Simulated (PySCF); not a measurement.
# C₆H₇FN₂: runs on many settings, part 2 of 2

PySCF 2.14.0. Atoms count from 0.

## (4) J couplings: OLYP/3-21G

The job: settings as JSON, then the geometry in Å.

```
{"job": {"kind": "j", "xc": "OLYP", "basis": "3-21G", "scf": {"aux": "def2-universal-jkfit", "guess": "atom"}}, "charge": 0, "multiplicity": 1}
N      4.387075     0.165346    -0.461348
C      3.364831     0.532139    -0.107981
C      2.067550     0.973599     0.342665
C      1.079731    -0.150918     0.254803
N      0.027758    -0.014359    -0.409488
C     -0.922566    -1.079271    -0.501327
C     -2.287288    -0.645582    -0.060597
C     -2.586664     0.588488     0.291876
F     -3.827690     0.926933     0.680735
H      2.161178     1.302214     1.383274
H      1.729378     1.808324    -0.275473
H      1.350317    -1.071668     0.792800
H     -0.979724    -1.367888    -1.558438
H     -0.618346    -1.970617     0.076371
H     -3.045346    -1.414646    -0.043749
H     -1.907795     1.426850     0.302561
```

With the program's defaults for keys left out, this is: OLYP/3-21G indirect spin-spin coupling, non-relativistic, gas phase.

The log of the run:

```text
final grid: 138440 points
cycle   1  E = -439.2224254108  dE =  2.208e+00  |g| = 1.125e+00  |ddm| = 4.731e+00
cycle   2  E = -438.5154904756  dE =  7.069e-01  |g| = 1.944e+00  |ddm| = 3.986e+00
cycle   3  E = -439.3823679664  dE = -8.669e-01  |g| = 7.762e-01  |ddm| = 3.260e+00
cycle   4  E = -439.5256594678  dE = -1.433e-01  |g| = 1.337e-01  |ddm| = 7.833e-01
cycle   5  E = -439.5264003792  dE = -7.409e-04  |g| = 1.280e-01  |ddm| = 2.757e-01
cycle   6  E = -439.5302171155  dE = -3.817e-03  |g| = 2.613e-02  |ddm| = 1.369e-01
cycle   7  E = -439.5303614256  dE = -1.443e-04  |g| = 9.203e-03  |ddm| = 2.964e-02
cycle   8  E = -439.5303782412  dE = -1.682e-05  |g| = 4.279e-03  |ddm| = 1.355e-02
cycle   9  E = -439.5303829053  dE = -4.664e-06  |g| = 5.837e-04  |ddm| = 5.102e-03
cycle  10  E = -439.5303829671  dE = -6.181e-08  |g| = 2.196e-04  |ddm| = 8.699e-04
cycle  11  E = -439.5303829769  dE = -9.837e-09  |g| = 7.146e-05  |ddm| = 2.990e-04
cycle  12  E = -439.5303829779  dE = -9.612e-10  |g| = 3.711e-05  |ddm| = 1.056e-04
cycle  13  E = -439.5303829782  dE = -3.115e-10  |g| = 7.980e-06  |ddm| = 4.442e-05
converged SCF energy = -439.5303829782

Indirect spin-spin couplings (Hz)
  i      j    bonds     total        FC       PSO       DSO        SD
  0 N    9 H    3     -1.500    -1.616    -0.078     0.195         -
  0 N   10 H    3     -1.433    -1.553    -0.074     0.194         -
  0 N   11 H    4      0.163     0.028     0.082     0.053         -
  1 C    9 H    2     -9.039    -9.057     0.024    -0.006         -
  1 C   10 H    2     -7.499    -7.490     0.006    -0.015         -
  1 C   11 H    3      0.996     0.887    -0.044     0.154         -
  1 C   12 H    5      1.721     1.767     0.028    -0.074         -
  2 C    9 H    1    105.233   103.270     1.003     0.960         -
  2 C   10 H    1    109.745   107.927     0.845     0.973         -
  2 C   11 H    2     10.219    10.377    -0.004    -0.154         -
  2 C   12 H    4     -1.408    -1.261     0.092    -0.239         -
  2 C   13 H    4     -0.485    -0.373     0.099    -0.211         -
  3 C    8 F    5     -0.297    -0.024    -0.081    -0.171    -0.021
  3 C    9 H    2     -6.918    -6.937     0.028    -0.009         -
  3 C   10 H    2     -5.911    -5.732    -0.135    -0.045         -
  3 C   11 H    1    113.011   111.966    -0.089     1.133         -
  3 C   12 H    3      6.867     7.254    -0.010    -0.377         -
  3 C   13 H    3      6.374     6.677    -0.440     0.137         -
  3 C   14 H    4      0.339     0.517     0.139    -0.317         -
  4 N    8 F    4     -0.327    -0.592     0.193     0.057     0.015
  4 N    9 H    3     -2.192    -2.443     0.129     0.122         -
  4 N   10 H    3     -1.621    -1.766     0.225    -0.080         -
  4 N   11 H    2      3.686     2.145     1.355     0.185         -
  4 N   12 H    2      0.707     0.592     0.121    -0.006         -
  4 N   13 H    2      0.243    -0.099     0.287     0.055         -
  4 N   14 H    3     -2.915    -3.076     0.002     0.159         -
  5 C    8 F    3     -1.580     0.423    -2.257    -0.277     0.531
  5 C    9 H    4     -1.030    -0.866     0.090    -0.253         -
  5 C   10 H    4     -0.604    -0.451     0.076    -0.229         -
  5 C   11 H    3      7.694     7.819    -0.205     0.080         -
  5 C   12 H    1    107.186   105.532     0.611     1.043         -
  5 C   13 H    1     98.960    97.272     0.626     1.062         -
  5 C   14 H    2      1.523     1.608     0.062    -0.147         -
  5 C   15 H    3      1.707     1.679     0.026     0.001         -
  6 C    8 F    2     11.810    21.440   -18.404    -0.184     8.958
  6 C    9 H    5      1.142     1.222     0.038    -0.118         -
  6 C   11 H    4     -1.019    -0.947     0.047    -0.118         -
  6 C   12 H    2     -8.264    -8.374     0.120    -0.009         -
  6 C   13 H    2     -4.736    -4.771     0.045    -0.010         -
  6 C   14 H    1    113.517   111.774     0.690     1.053         -
  6 C   15 H    2      4.996     6.268    -0.861    -0.410         -
  7 C    8 F    1   -277.329  -266.967   -10.652     0.973    -0.683
  7 C   12 H    3      5.459     5.653     0.055    -0.249         -
  7 C   13 H    3      4.546     4.749     0.102    -0.305         -
  7 C   14 H    2     -7.703    -6.249    -1.124    -0.330         -
  7 C   15 H    1    139.825   138.713    -0.096     1.208         -
  8 F   12 H    4      5.637     6.221     0.551    -1.066    -0.070
  8 F   13 H    4      4.029     4.641     0.537    -1.076    -0.073
  8 F   14 H    3      1.058     6.058    -3.861    -0.137    -1.003
  8 F   15 H    2     47.797    48.748     2.095    -1.244    -1.803
  9 H   10 H    2    -15.867   -14.883     1.120    -2.105         -
  9 H   11 H    3      1.262     1.521     0.197    -0.456         -
  9 H   12 H    5      2.068     2.811     0.508    -1.251         -
  9 H   13 H    5     -0.366     0.057     0.287    -0.710         -
  9 H   14 H    6     -0.224     0.238     0.310    -0.772         -
  9 H   15 H    7      0.337     0.005    -0.173     0.505         -
 10 H   11 H    3      4.624     6.257     1.045    -2.678         -
 10 H   12 H    5     -0.315     0.095     0.245    -0.655         -
 10 H   13 H    5     -0.734    -0.033     0.477    -1.178         -
 10 H   14 H    6     -0.473     0.040     0.350    -0.864         -
 10 H   15 H    7      0.718     0.000    -0.415     1.132         -
 11 H   12 H    4     -3.087    -2.403     0.333    -1.016         -
 11 H   13 H    4      1.334     0.234    -0.970     2.069         -
 11 H   14 H    5     -0.496    -0.068     0.311    -0.739         -
 11 H   15 H    6     -0.322     0.015     0.230    -0.567         -
 12 H   13 H    2    -14.968   -14.211     0.981    -1.738         -
 12 H   14 H    3      2.509     2.763     0.269    -0.524         -
 12 H   15 H    4     -2.943    -2.320     0.411    -1.034         -
 13 H   14 H    3      2.892     2.932     0.081    -0.120         -
 13 H   15 H    4     -2.740    -1.927     0.511    -1.324         -
 14 H   15 H    3      7.007     9.468     0.665    -3.125         -
```

Run time: 35 s. Hardware: 1 thread, shared host.

The basis is not made for couplings: without tight functions at the nuclei these values are rough.

Couplings of 1 Hz or more, nine at most for each number of bonds, with means over like pairs (isotopes 13C, 19F, 1H, 15N):

| pair | bonds | J (Hz) | Fermi contact (Hz) | dihedral (°) |
| --- | --- | --- | --- | --- |
| C7–F8 | 1 | -277.3 | -267.0 | – |
| C7–H15 | 1 | 139.8 | 138.7 | – |
| C6–H14 | 1 | 113.5 | 111.8 | – |
| C3–H11 | 1 | 113.0 | 112.0 | – |
| C2–H9 | 1 | 107.5 | 105.6 | – |
| C5–H12 | 1 | 103.1 | 101.4 | – |
| F8–H15 | 2 | 47.8 | 48.7 | – |
| H9–H10 | 2 | -15.9 | -14.9 | – |
| H12–H13 | 2 | -15.0 | -14.2 | – |
| C6–F8 | 2 | 11.8 | 21.4 | – |
| C2–H11 | 2 | 10.2 | 10.4 | – |
| C1–H9 | 2 | -8.3 | -8.3 | – |
| C7–H14 | 2 | -7.7 | -6.2 | – |
| C6–H12 | 2 | -6.5 | -6.6 | – |
| C3–H9 | 2 | -6.4 | -6.3 | – |
| C5–H11 | 3 | 7.7 | 7.8 | 1 |
| H14–H15 | 3 | 7.0 | 9.5 | -180 |
| C3–H12 | 3 | 6.6 | 7.0 | – |
| C7–H12 | 3 | 5.0 | 5.2 | – |
| H9–H11 | 3 | 2.9 | 3.9 | – |
| N4–H14 | 3 | -2.9 | -3.1 | -176 |
| H12–H14 | 3 | 2.7 | 2.8 | – |
| N4–H9 | 3 | -1.9 | -2.1 | – |
| C5–H15 | 3 | 1.7 | 1.7 | 0 |
| F8–H12 | 4 | 4.8 | 5.4 | – |
| H12–H15 | 4 | -2.8 | -2.1 | – |
| C6–H11 | 4 | -1.0 | -0.9 | – |

The spin-dipole term was solved for some atoms only; pairs without it lack that part.

The response was solved for the nuclei of F, H alone, so couplings that need other nuclei can be missing.

Quadrupole couplings from the field gradients of the same density:

| atom | isotope | eQq/h (MHz) | η |
| --- | --- | --- | --- |
| N4 | 14N | -4.482 | 0.24 |
| N0 | 14N | -3.302 | 0.07 |

Joined with the shifts from before (X3LYP/STO-3G, unscaled), the couplings predict the line list below for 600 MHz.

1H NMR δ 7.14 (t, J = 2.9 Hz, 1H), 5.63 (ddt, J = 47.8, 7.0, 2.8 Hz, 1H), 5.10 (dtd, J = 7.0, 2.7, 1.1 Hz, 1H), 3.73 (dt, J = 4.8, 2.8 Hz, 2H), 3.31 (d, J = 2.9 Hz, 2H). The letters are first-order; like nuclei with unlike couplings give more lines.

## (5) Side by side: NMR shifts

Isotropic shieldings (ppm) of some atoms, chosen among heavy atoms and hydrogens apart, with basis size and wall time:

| run | C7 | C3 | C1 | H11 | H15 | N4 | N0 | functions | time |
| --- | --- | --- | --- | --- | --- | --- | --- | --- | --- |
| X3LYP/STO-3G | 111.9 | 119.4 | 146.4 | 25.98 | 27.50 | 12.2 | 72.6 | 52 | 56 s |
| B97-2/6-311G** in dimethylsulfoxide | 36.3 | 33.1 | 68.7 | 24.03 | 25.30 | -92.1 | -4.3 | 204 | 77 s |

## (6) Results

The summary covers parts 1 to 2.

```
                                                             quantity                                            value
                                13C shifts against TMS (X3LYP/STO-3G)         122.3, 114.8, 92.7, 87.7, 53.2, 27.8 ppm
1H shifts against TMS (X3LYP/STO-3G, means over atoms taken as alike)                 7.14, 5.63, 5.10, 3.73, 3.31 ppm
                                15N shifts against NH3 (X3LYP/STO-3G)                                 281.7, 221.4 ppm
                              19F shifts against CFCl3 (X3LYP/STO-3G)                                        -17.1 ppm
                                surface potential, least and greatest                               -1.85 V and 1.18 V
                           largest coupling of the table (OLYP/3-21G)                         1J(C,F) C7–F8, -277.3 Hz
                                         range of the shielding of N4                                -92.1 to 12.2 ppm
                                        property runs in this session  3, of which 0 failed and 1 gave unsound results
```

What this shows: Single values in the summary come from the first run of each kind that ended normally (X3LYP/STO-3G; OLYP/3-21G), which need not be the best level. A minimal basis gives no usable values, so read them as a test of settings alone. At X3LYP/STO-3G: The largest span, 655 ppm, is at N4, where the paramagnetic term is -307 ppm. Of the pairs tabulated at OLYP/3-21G, C7–F8 couples most strongly (-277.3 Hz; Fermi contact -267.0 Hz). Couplings across rotatable bonds belong to this one conformer; where others are populated, the observed values are averages. Across the 2 runs the shielding of N4 moves most, between -92.1 (B97-2/6-311G** in dimethylsulfoxide) and 12.2 ppm (X3LYP/STO-3G). A minimal basis is unusable for shieldings, so that end is no result. Couplings from bases without tight functions are rough.
